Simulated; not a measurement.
# 10 H2O + 1 CO2 in a periodic box: molecular dynamics, part 3 of 3

The plan is to see how the packed molecules move, order and perhaps react. The start is relaxed first. Runs: 300 steps of 0.5 fs under a Langevin thermostat at 400 K; 400 steps of 0.5 fs at constant energy, with velocities drawn for 400 K. The molecules were packed at random to 1.017 g/cm³.

DFT PBE+D3(BJ), plane waves, PAW, scalar-relativistic, no spin polarisation. The steps go on from the part before.

**11. Frames from the trajectory**

Positions (Å) and forces (eV/Å):

```xyz
33
Lattice="7.153 0.000 0.000 0.000 7.153 0.000 0.000 0.000 7.153" Properties=species:S:1:pos:R:3:forces:R:3 pbc="T T T" time_fs=66.5 T=381 dE=0.0789
O     2.048    2.240    0.755    0.672    0.928    0.745
H     2.284    3.212    1.010   -0.768   -1.429   -0.865
H     1.235    2.216    0.233   -0.250    0.264    0.174
O     2.881    2.957    5.153   -0.327   -0.418    0.349
H     2.828    2.042    4.804    0.111    0.282    0.108
H     2.755    2.788    6.124    0.169    0.113   -0.488
O     0.700    4.792    4.310   -0.660    0.375   -0.010
H     1.026    5.691    4.633   -0.099   -0.671    0.006
H     1.385    4.145    4.481    1.088   -0.519    0.310
O     4.863    7.206    4.190   -1.059    0.036   -1.334
H     4.054    7.212    3.495    2.273   -0.566    1.098
H     5.449    6.401    4.157   -1.337    0.769   -0.337
O     6.340    5.045    2.198   -0.342   -1.706   -0.041
H     6.283    5.985    2.249    0.022    1.190    0.157
H     6.951    4.770    2.934    0.059    0.428    0.049
O     5.386    3.045    0.625   -2.063   -1.034   -0.371
H     6.062    3.597    0.950    1.475    1.645    1.096
H     5.653    2.797   -0.267    0.167   -0.443   -0.790
O     3.087    4.745    0.653    1.744    0.311   -0.920
H     3.292    5.301   -0.142   -0.822   -0.195    0.391
H     3.970    4.230    0.611   -0.525   -0.014    0.687
O     1.645    0.027    4.961    0.621   -0.329   -1.165
H     0.886    0.630    4.855   -0.212    0.209    0.044
H     2.021   -0.127    4.019   -0.422    0.610    0.889
O     2.753    7.181    2.431   -0.744    0.644   -1.007
H     2.346    7.989    1.945    0.800   -0.932    0.464
H     2.704    6.448    1.753    0.199    0.312    0.745
O     6.443    1.917    5.391    1.237    1.703   -1.384
H     6.786    2.667    4.795   -0.538   -0.952    1.262
H     5.806    1.483    4.782   -0.557   -0.732    0.060
C     6.920    6.469   -0.103    0.935    0.210   -0.218
O     7.749    6.752    0.714   -1.897   -0.247   -1.855
O     6.166    6.206   -0.981    1.052    0.159    2.153
33
Lattice="7.153 0.000 0.000 0.000 7.153 0.000 0.000 0.000 7.153" Properties=species:S:1:pos:R:3:forces:R:3 pbc="T T T" time_fs=133.5 T=479 dE=-0.3363
O     1.971    2.299    0.774   -0.739   -0.274    0.124
H     2.245    3.232    0.809    0.110    0.595    0.121
H     1.001    2.319    0.935    0.632   -0.185   -0.213
O     2.909    2.572    5.289    0.299   -0.253    0.573
H     3.823    2.296    5.469    0.025   -0.028   -0.413
H     2.467    2.308    6.136   -0.078    0.161   -0.341
O     0.956    4.116    4.496   -1.054   -0.738   -0.486
H     0.999    5.074    4.544    0.517    1.180    0.308
H     1.838    3.745    4.358    0.741   -0.123    0.311
O     5.120    7.324    3.959    0.433    0.415    0.451
H     4.485    7.462    3.222   -0.119   -0.633   -0.055
H     5.501    6.411    3.920   -0.712    0.610   -0.208
O     6.254    5.145    2.877    1.895    0.352   -0.510
H     6.827    5.963    2.763   -0.842   -0.686   -0.089
H     6.995    4.531    3.183   -0.772    0.102    0.256
O     5.088    3.788    0.711    1.062   -1.794   -0.467
H     5.716    4.223    1.335   -0.265    0.030    0.060
H     5.599    3.107    0.180   -0.622    1.010    0.604
O     2.924    5.052    0.600   -1.721    0.008    0.904
H     2.781    5.565   -0.186   -0.305    0.566   -1.014
H     3.720    4.542    0.432    1.595   -0.573   -0.034
O     1.435   -0.165    4.533    0.946   -1.242   -1.097
H     0.993    0.666    4.730   -0.566    0.734    0.284
H     2.025   -0.004    3.732   -0.406   -0.064    0.684
O     3.044    7.180    2.152    0.257    0.560    1.395
H     2.755    7.959    1.639   -0.261   -0.305   -0.440
H     2.917    6.303    1.727    0.030    0.209   -0.742
O     6.779    1.821    5.345    0.069   -0.186    0.826
H     7.157    2.640    5.004    0.125    0.780   -0.233
H     6.092    1.513    4.729   -0.341   -0.525   -0.452
C     6.820    6.444   -0.195   -2.939   -0.870   -1.172
O     7.643    7.066    0.279    3.049    1.548    1.683
O     5.878    5.909   -0.621   -0.041   -0.380   -0.622
33
Lattice="7.153 0.000 0.000 0.000 7.153 0.000 0.000 0.000 7.153" Properties=species:S:1:pos:R:3:forces:R:3 pbc="T T T" time_fs=200.0 T=383 dE=0.0700
O     1.777    2.448    0.940    0.484    0.042    0.807
H     1.909    3.330    0.589    0.457    1.157    0.037
H     1.159    2.114    0.312   -1.216   -1.121   -0.875
O     3.472    2.070    5.422   -1.054    0.711   -0.276
H     4.296    1.740    4.959   -0.500   -0.110    0.128
H     3.601    2.184    6.356    0.432    0.010    0.976
O     1.333    3.821    4.711    1.637   -0.463    0.576
H     1.416    4.794    4.777   -0.283    0.157   -0.308
H     2.235    3.484    5.011   -0.609   -0.146   -0.562
O     4.889    8.117    3.808   -0.883   -0.289   -1.786
H     4.089    7.870    3.112    1.327    1.099    0.414
H     5.122    7.223    4.016    0.715   -1.202    0.672
O     6.475    4.806    3.003    1.140   -0.057    0.055
H     7.059    5.581    3.285   -0.533   -0.740   -0.339
H     7.132    4.054    2.987   -0.586    0.793    0.273
O     4.909    3.566    1.183    0.172    0.946    1.127
H     5.409    4.089    1.914   -0.744   -0.608   -0.803
H     5.486    3.740    0.433    0.182   -0.099   -0.575
O     2.505    5.219    0.342   -0.500    0.712   -0.992
H     2.706    5.457   -0.608    0.106   -0.453    1.359
H     3.255    4.738    0.720    1.115   -0.432   -0.192
O     1.270   -0.685    4.122    0.414    1.858    0.364
H     0.995    0.057    4.761    0.099   -0.657   -0.874
H     1.889   -0.194    3.495   -0.583   -0.652    0.435
O     3.197    7.654    1.984   -0.360   -0.272    0.189
H     2.763    8.464    1.558    0.112   -0.544   -0.057
H     3.214    6.870    1.386   -0.367    0.524    0.033
O     6.981    1.734    5.391    0.668    0.574   -1.773
H     7.717    2.395    5.051   -1.923   -0.852    0.619
H     6.294    1.681    4.640    1.151    0.220    0.992
C     6.637    6.600   -0.281    1.574    1.755    1.888
O     7.502    7.173    0.281   -0.596   -0.972   -0.557
O     5.712    6.078   -0.736   -1.046   -0.887   -0.975
```

On run 2: The temperature starts at 400 K and averages 446 K in the second half, where it ranges from 370 to 534 K; the start was no minimum (force components up to 2.5 eV/Å), and the potential energy that it sheds (6 meV/atom) turns into motion. The total energy strays from its start by at most 0.26 meV/atom, 0.5 % of the mean kinetic energy, which is good for a step of 0.5 fs. Over the second half H atoms stand 1.1 Å (root mean square) from where they began, and the farthest move is 2.3 Å.

**12. Results**

The summary covers parts 1 to 3.

| quantity | value |
| --- | --- |
| relaxation of the start | 13 moves, 6.844 eV lower |
| run 1: length | 300 steps of 0.5 fs |
| run 1: temperature, first and last step | 388 and 368 K |
| run 1: temperature, second half | mean 376 K, from 285 to 439 K |
| run 1: potential energy, second half | +46 meV/atom from this run's first step |
| run 1: mean square displacement, second half | C 0.272, H 0.225, O 0.200 Å² |
| run 2: length | 400 steps of 0.5 fs |
| run 2: temperature, first and last step | 400 and 383 K |
| run 2: temperature, second half | mean 446 K, from 370 to 534 K |
| run 2: potential energy, second half | -6 meV/atom from this run's first step |
| run 2: largest change of the total energy | 0.26 meV/atom |
| run 2: mean square displacement, second half | H 1.3, O 0.729, C 0.095 Å² |

**Reading.** Mean temperatures of the second halves: 376 K, 446 K. In the last run: over the second half H atoms stand 1.1 Å (root mean square) from where they began, and the farthest move is 2.3 Å. Averages from a run of 200 fs with 33 atoms are rough. The nuclei move classically, without zero-point motion, which matters most for hydrogen. Accuracy level and mesh were kept low to afford the steps.

Wall times with 33 atoms in the input: PBE-D3(BJ) relaxation, 22 s; PBE-D3(BJ) dynamics run (2 runs), 4.9 to 5.7 min each. They ran on one thread of Intel Xeon 6975P-C (Granite Rapids). Launch command: `dft run input.yaml --threads 1 --pin off --max-ram 3072MiB --backend cpu --events-out ev --progress --plain --runs-dir out`. Each time covers all that its run computed. The hosts were shared with other jobs. The program was a development build.
